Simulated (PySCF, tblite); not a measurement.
# C4H8AlBS2: geometry, infrared bands and NMR shifts

What infrared bands and NMR shifts should C4H8AlBS2 (`C#[C][Al]([S]C)[S]BC`) show?

Computed with tblite 0.8.0 and PySCF 2.14.0, with density-fitted response routines of our own, on a single molecule in the gas phase. Atoms count from 0, in the outputs and in this text.

**1. Starting geometry**

16 atoms, charge 0, multiplicity 1; geometry from: force field or distance geometry start.

Bonds of the start (Å): C0–C1 1.20, C1–Al2 1.94, Al2–S3 2.28, S3–C4 1.84, Al2–S5 2.26, S5–B6 1.88, B6–C7 1.60, C0–H8 1.06, C4–H9 1.11, C4–H10 1.11, C4–H11 1.11, B6–H12 1.19, C7–H13 1.10, C7–H14 1.11, C7–H15 1.10.

**2. Optimising the geometry with GFN2-xTB**

Job settings and geometry (Å):

```
{"job": {"kind": "relax", "xc": "GFN2-xTB", "basis": "xTB"}, "charge": 0, "multiplicity": 1}
C      0.341400     3.365300    -0.560600
C     -0.043100     2.251100    -0.807100
Al    -0.622900     0.436400    -1.172100
S     -2.815700    -0.115600    -0.885700
C     -2.622900    -0.548800     0.888400
S      0.879200    -1.153300    -1.725700
B      1.208800    -1.561100     0.081300
C      2.362400    -0.807100     0.885100
H      0.663700     4.349900    -0.349800
H     -1.914400    -1.392200     0.999900
H     -3.609800    -0.856300     1.286100
H     -2.263100     0.330500     1.453000
H      0.556000    -2.392300     0.632700
H      2.148900     0.276500     0.893800
H      2.395600    -1.183800     1.924000
H      3.328300    -0.990200     0.394900
```

Run with:

```bash
$ OMP_NUM_THREADS=1 python probes_run.py task.json out
```

This one command runs all jobs of the session in turn.

What it wrote:

```text
step      E/eV     max force
  0    -582.41276    1.327
  1    -582.48246    1.712
  2    -582.53009    1.491
  3    -582.56574    0.296
  4    -582.57223    0.270
  5    -582.57964    0.213
  6    -582.58407    0.243
  7    -582.58926    0.149
  8    -582.59124    0.105
  9    -582.59241    0.092
 10    -582.59342    0.090
 11    -582.59451    0.073
 12    -582.59528    0.056
 13    -582.59581    0.064
 14    -582.59626    0.057
 15    -582.59675    0.056
 16    -582.59729    0.049
 17    -582.59777    0.061
 18    -582.59813    0.051
 19    -582.59837    0.043
 20    -582.59858    0.043
 21    -582.59883    0.052
 22    -582.59920    0.065
 23    -582.59965    0.066
 24    -582.60013    0.065
 25    -582.60069    0.088
 26    -582.60149    0.106
 27    -582.60283    0.140
 28    -582.60481    0.174
 29    -582.60709    0.164
 30    -582.60925    0.119
 31    -582.61141    0.132
 32    -582.61503    0.201
 33    -582.62279    0.359
 34    -582.63357    0.549
 35    -582.65050    0.446
 36    -582.65872    0.548
 37    -582.63329    1.240
 38    -582.70546    0.526
 39    -582.71867    0.394
 40    -582.74995    0.378
 41    -582.78758    0.488
 42    -582.76705    0.860
 43    -582.80544    0.254
 44    -582.80949    0.225
 45    -582.82013    0.162
 46    -582.82465    0.166
 47    -582.83075    0.148
 48    -582.83409    0.153
 49    -582.83925    0.152
 50    -582.84513    0.226
 51    -582.85233    0.263
 52    -582.85826    0.188
 53    -582.86268    0.139
 54    -582.86622    0.142
 55    -582.87029    0.155
 56    -582.87522    0.171
 57    -582.88039    0.156
 58    -582.88507    0.160
 59    -582.88879    0.128
 60    -582.89192    0.162
 61    -582.89486    0.193
 62    -582.89756    0.250
 63    -582.90065    0.124
 64    -582.90331    0.144
 65    -582.90615    0.163
 66    -582.91064    0.161
 67    -582.91612    0.181
 68    -582.91854    0.128
 69    -582.92052    0.232
 70    -582.92314    0.114
 71    -582.92670    0.141
 72    -582.92987    0.151
 73    -582.93204    0.156
 74    -582.93631    0.163
 75    -582.94208    0.187
 76    -582.95021    0.230
 77    -582.95597    0.752
 78    -582.96592    0.264
 79    -582.97324    0.212
 80    -582.98165    0.440
 81    -582.98510    0.161
 82    -582.98809    0.155
 83    -582.99228    0.131
 84    -582.99374    0.151
 85    -582.99500    0.075
 86    -582.99665    0.072
 87    -582.99708    0.072
 88    -582.99776    0.079
 89    -582.99861    0.073
 90    -582.99977    0.067
 91    -583.00109    0.075
 92    -583.00246    0.121
 93    -583.00400    0.083
 94    -583.00589    0.098
 95    -583.00738    0.087
 96    -583.00859    0.088
 97    -583.00951    0.092
 98    -583.01047    0.078
 99    -583.01147    0.074
100    -583.01245    0.071
101    -583.01324    0.073
102    -583.01397    0.061
103    -583.01464    0.063
104    -583.01520    0.052
105    -583.01559    0.078
106    -583.01592    0.055
107    -583.01635    0.059
108    -583.01697    0.082
109    -583.01776    0.074
110    -583.01856    0.097
111    -583.01932    0.045
112    -583.01981    0.059
113    -583.02015    0.035
114    -583.02038    0.062
115    -583.02074    0.046
116    -583.02130    0.050
117    -583.02203    0.071
118    -583.02281    0.072
119    -583.02356    0.071
120    -583.02424    0.050
121    -583.02482    0.071
122    -583.02539    0.103
123    -583.02592    0.066
124    -583.02643    0.097
125    -583.02677    0.092
126    -583.02704    0.102
127    -583.02721    0.091
128    -583.02734    0.062
129    -583.02752    0.063
130    -583.02781    0.046
131    -583.02816    0.045
132    -583.02859    0.055
133    -583.02926    0.073
134    -583.02999    0.074
135    -583.03077    0.058
136    -583.03120    0.038
137    -583.03137    0.037
138    -583.03150    0.025
139    -583.03160    0.021
140    -583.03168    0.020
141    -583.03178    0.023
142    -583.03189    0.019
143    -583.03198    0.031
144    -583.03205    0.023
145    -583.03211    0.026
146    -583.03218    0.024
147    -583.03230    0.032
148    -583.03253    0.038
149    -583.03296    0.056
150    -583.03362    0.077
151    -583.03439    0.100
152    -583.03525    0.092
153    -583.03609    0.093
154    -583.03669    0.089
155    -583.03730    0.142
156    -583.03820    0.060
157    -583.03899    0.044
158    -583.03968    0.077
159    -583.04015    0.054
160    -583.04074    0.088
161    -583.04133    0.058
162    -583.04020    0.198
163    -583.04185    0.075
164    -583.04210    0.036
165    -583.04247    0.039
166    -583.04263    0.057
167    -583.04274    0.031
168    -583.04282    0.023
169    -583.04292    0.029
170    -583.04298    0.015
171    -583.04303    0.018
172    -583.04307    0.019
173    -583.04314    0.020
174    -583.04326    0.029
175    -583.04340    0.041
176    -583.04362    0.037
177    -583.04391    0.071
178    -583.04415    0.059
179    -583.04444    0.048
180    -583.04447    0.143
181    -583.04513    0.080
182    -583.04550    0.084
183    -583.04092    0.412
184    -583.04648    0.065
185    -583.04706    0.062
186    -583.04477    0.372
187    -583.04815    0.066
188    -583.04886    0.052
189    -583.04487    0.391
190    -583.04971    0.045
191    -583.05016    0.036
192    -583.05046    0.147
193    -583.05097    0.042
194    -583.05114    0.044
195    -583.05147    0.028
196    -583.05151    0.033
197    -583.05156    0.036
198    -583.05159    0.028
199    -583.05162    0.019
200    -583.05167    0.013
201    -583.05173    0.023
202    -583.05183    0.051
203    -583.05194    0.073
204    -583.05210    0.068
205    -583.05226    0.036
206    -583.05233    0.012
207    -583.05235    0.010
```

Hardware: 1 thread of Arm Neoverse V1, shared host.

The steps of the relaxation: (not every step is listed)

```csv
step,energy from step 0 (eV),largest force (eV/Å)
0,0.0000,1.3265
1,-0.0697,1.7116
2,-0.1173,1.4912
3,-0.1530,0.2960
4,-0.1595,0.2701
5,-0.1669,0.2130
6,-0.1713,0.2435
7,-0.1765,0.1494
8,-0.1785,0.1047
27,-0.1901,0.1396
46,-0.4119,0.1656
65,-0.4934,0.1631
84,-0.5810,0.1512
103,-0.6019,0.0627
122,-0.6126,0.1027
141,-0.6190,0.0230
160,-0.6280,0.0885
179,-0.6317,0.0480
198,-0.6388,0.0282
202,-0.6391,0.0511
203,-0.6392,0.0734
204,-0.6393,0.0684
205,-0.6395,0.0358
206,-0.6396,0.0124
207,-0.6396,0.0095
```

Close pairs (by a distance rule), those that changed most:

```csv
bond,before (Å),after (Å),change (Å)
S5–B6,1.882,1.771,-0.110
Al2–S3,2.279,2.202,-0.078
Al2–S5,2.256,2.227,-0.029
C4–H10,1.108,1.085,-0.022
B6–C7,1.595,1.574,-0.021
B6–H12,1.192,1.171,-0.021
C4–H11,1.105,1.085,-0.020
C4–H9,1.107,1.090,-0.017
```

The end geometry stands in the next job.

**3. Infrared spectrum with GFN2-xTB**

Job settings and geometry (Å):

```
{"job": {"kind": "ir", "xc": "GFN2-xTB", "basis": "xTB"}, "charge": 0, "multiplicity": 1}
C      1.155301     2.904462    -1.048231
C      0.479706     1.973960    -0.669990
Al    -0.627367     0.511615    -0.035158
S     -2.615225     0.959563     0.798446
C     -3.449093    -0.683703     0.799964
S     -0.024485    -1.605784    -0.369017
B      1.692914    -1.606028     0.064394
C      2.405405    -0.392414     0.769697
H      1.744553     3.715206    -1.377816
H     -2.743134    -1.474153     0.545215
H     -4.254617    -0.649574     0.073221
H     -3.852194    -0.842483     1.794986
H      2.280697    -2.583417    -0.200507
H      1.710194     0.294988     1.268117
H      3.147238    -0.711212     1.500037
H      2.942508     0.197919     0.024758
```

What it wrote:

```text
mode    cm-1     km/mol
  1      -1.5      0.81
  2      38.8      4.92
  3      61.1      0.14
  4      78.4      0.49
  5      89.7      2.26
  6     106.0      2.55
  7     113.5      0.34
  8     125.1      2.85
  9     158.0      5.98
 10     173.9      4.92
 11     218.5     36.12
 12     224.0     33.16
 13     312.2      1.93
 14     367.3      3.58
 15     539.6    175.11
 16     597.8     44.29
 17     608.5     93.81
 18     680.7     45.92
 19     682.3     19.13
 20     692.7      2.31
 21     700.1     10.77
 22     829.9    108.09
 23     889.2     13.63
 24     938.9      3.74
 25     945.7      0.87
 26     989.6     15.02
 27    1109.5    218.40
 28    1312.2      1.00
 29    1379.9     24.02
 30    1429.8      4.59
 31    1448.9      1.82
 32    1452.6      2.52
 33    1471.5      5.37
 34    2132.8     39.38
 35    2642.4    118.58
 36    2899.4     98.86
 37    2977.2      1.16
 38    2984.9     13.74
 39    3020.3     14.82
 40    3041.4      3.58
 41    3046.4      2.88
 42    3321.3      5.64
```

Hardware: 1 thread of Arm Neoverse V1, shared host.

Which atoms move in the most intense modes:

```csv
cm⁻¹,km/mol,atoms
540,175.1,"Al2 64 %, S3 18 %, S5 14 %"
598,44.3,"H12 46 %, H15 18 %"
608,93.8,"Al2 50 %, C0 16 %, C1 12 %"
681,45.9,"H8 80 %, C0 17 %"
830,108.1,"H15 30 %, B6 22 %, H12 16 %, C7 15 %"
1110,218.4,"B6 46 %, H12 39 %"
2642,118.6,H12 92 %
2899,98.9,H13 93 %
```

**4. Nuclear shieldings: PBE0/pcSseg-1**

Settings changed since step 3:

```diff
@@ -1,2 +1,2 @@
-{"job": {"kind": "ir", "xc": "GFN2-xTB", "basis": "xTB"}, "charge": 0, "multiplicity": 1}
+{"job": {"kind": "nmr", "xc": "PBE0", "basis": "pcSseg-1"}, "charge": 0, "multiplicity": 1}
 C      1.155301     2.904462    -1.048231
```

With the program's defaults for keys left out, this is: GIAO PBE0/pcSseg-1 NMR shielding, non-relativistic, gas phase.

What it wrote:

```text
coarse grid: 15264 points
cycle   1  E = -1220.1371139810  dE =  5.940e-01  |g| = 5.179e-01  |ddm| = 3.765e+00
cycle   2  E = -1220.1306450806  dE =  6.469e-03  |g| = 5.531e-01  |ddm| = 1.241e+00
cycle   3  E = -1220.2138606361  dE = -8.322e-02  |g| = 7.732e-02  |ddm| = 6.350e-01
cycle   4  E = -1220.2146142800  dE = -7.536e-04  |g| = 5.666e-02  |ddm| = 9.648e-02
cycle   5  E = -1220.2153722318  dE = -7.580e-04  |g| = 1.506e-02  |ddm| = 4.790e-02
cycle   6  E = -1220.2154365914  dE = -6.436e-05  |g| = 3.508e-03  |ddm| = 1.947e-02
cycle   7  E = -1220.2154399351  dE = -3.344e-06  |g| = 7.761e-04  |ddm| = 4.744e-03
final grid: 134400 points
cycle   8  E = -1220.2655579591  dE = -3.270e-05  |g| = 8.944e-03  |ddm| = 3.056e-02
cycle   9  E = -1220.2655458025  dE =  1.216e-05  |g| = 1.111e-02  |ddm| = 1.847e-02
cycle  10  E = -1220.2655783593  dE = -3.256e-05  |g| = 6.437e-04  |ddm| = 1.105e-02
cycle  11  E = -1220.2655784456  dE = -8.631e-08  |g| = 3.736e-04  |ddm| = 9.192e-04
cycle  12  E = -1220.2655784768  dE = -3.128e-08  |g| = 1.451e-04  |ddm| = 3.297e-04
cycle  13  E = -1220.2655784824  dE = -5.587e-09  |g| = 2.616e-05  |ddm| = 1.348e-04
cycle  14  E = -1220.2655784826  dE = -1.960e-10  |g| = 6.243e-06  |ddm| = 3.612e-05
converged SCF energy = -1220.2655784826

GIAO shielding tensors (ppm)
atom      isotropic    diamagn.    paramagn.     s11        s22        s33       span
  0 C       78.847     261.430    -182.583     -8.330     -3.203    248.074    256.405
  1 C       90.947     254.730    -163.783    -11.832     -1.062    285.735    297.567
  2 Al     359.666     798.522    -438.856    307.508    367.446    404.045     96.537
  3 S      593.816    1058.945    -465.129    483.149    619.483    678.814    195.665
  4 C      172.714     249.823     -77.108    161.922    166.104    190.116     28.194
  5 S      485.075    1061.711    -576.635    254.400    495.382    705.443    451.044
  6 B       25.766     194.061    -168.295    -39.350     -7.713    124.361    163.712
  7 C      158.648     255.049     -96.401    145.451    157.858    172.635     27.184
  8 H       29.692      33.176      -3.484     24.325     24.779     39.972     15.647
  9 H       28.957      30.944      -1.987     21.373     30.604     34.894     13.520
 10 H       29.322      28.260       1.061     23.474     26.592     37.899     14.425
 11 H       29.325      28.327       0.998     23.518     26.551     37.907     14.389
 12 H       24.297      29.176      -4.879     21.506     24.840     26.544      5.038
 13 H       30.935      33.989      -3.053     27.298     31.572     33.936      6.637
 14 H       29.781      28.864       0.917     25.998     27.376     35.968      9.970
 15 H       29.954      30.842      -0.888     25.332     30.252     34.279      8.948
```

Wall time 37 s (1 thread of Arm Neoverse V1, shared host); peak memory 0.87 GiB.

Shifts follow as δ = σ(reference) − σ, with reference shieldings (ppm) from runs at the same level and on the same kind of geometry: 1H TMS 31.72, 13C TMS 186.9, 11B BF3·OEt2 100.1, 33S CS2 504, 27Al AlH4- 490.0. The references are single molecules in the gas phase. Shifts against hydride references such as AlH4− lie on their own scale. Atoms listed in one row are averaged.

```csv
atoms,environment,σ (ppm),δ (ppm)
C0,terminal alkyne carbon,78.8,108.1
C1,alkyne carbon,90.9,96.0
C7,methyl carbon bonded to B,158.6,28.3
C4,methyl carbon bonded to S,172.7,14.2
H12,"hydrogen on a boron bonded to C, S",24.30,7.42
"H9, H10, H11",hydrogen on a methyl carbon bonded to S,29.20,2.52
H8,hydrogen on a terminal alkyne carbon,29.69,2.02
"H13, H14, H15",hydrogen on a methyl carbon bonded to B,30.22,1.49
Al2,"aluminium bonded to C, 2 S",359.7,130.3
S5,"sulfur bonded to Al, B",485,19
S3,"sulfur bonded to C, Al",594,-90
B6,"boron bonded to C, S, H",25.8,74.3
```

Charges from the same density, by scheme (e):

```csv
atoms,Mulliken,IAO,Hirshfeld,ESP fit
C0,-0.13,-0.17,-0.08,-0.27
C1,-0.23,-0.37,-0.22,-0.33
Al2,0.84,0.77,0.47,0.81
S3,-0.33,-0.19,-0.14,-0.40
C4,-0.40,-0.48,-0.11,-0.07
S5,-0.45,-0.20,-0.15,-0.41
B6,0.17,0.00,0.12,0.37
C7,-0.52,-0.56,-0.19,-0.64
```

Mayer bond orders: C0–C1 2.47, C1–Al2 0.94, Al2–S3 1.09, S3–C4 0.99, Al2–S5 0.90, S5–B6 1.26, B6–C7 1.04.

**5. What came out**

| quantity | value |
| --- | --- |
| strongest single infrared mode (GFN2-xTB) | 1110 cm⁻¹, 218 km/mol |
| zero-point energy (GFN2-xTB) | 67.0 kcal/mol |
| 13C shifts against TMS (PBE0/pcSseg-1) | 108.1, 96.0, 28.3, 14.2 ppm |
| 1H shifts against TMS (PBE0/pcSseg-1, means over atoms taken as alike) | 7.42, 2.52, 2.02, 1.49 ppm |
| 27Al shifts against AlH4- (PBE0/pcSseg-1) | 130.3 ppm |
| 33S shifts against CS2 (PBE0/pcSseg-1) | 19, -90 ppm |
| 11B shifts against BF3·OEt2 (PBE0/pcSseg-1) | 74.3 ppm |

In words: Relaxing lowered the energy by 0.640 eV in 207 steps; the close pair that moved most is S5–B6, from 1.882 to 1.771 Å. The lowest mode is slightly imaginary (2i cm⁻¹), a soft motion within the noise of the Hessian, so the minimum is not strictly shown. The strongest single mode, at 1110 cm⁻¹, moves mainly B6 and H12. Unscaled tight-binding wavenumbers are off by several per cent, some by more. Its intensities can rank the bands wrongly. At PBE0/pcSseg-1: Shielding is most anisotropic at S5 (span 451 ppm, paramagnetic term -577 ppm).
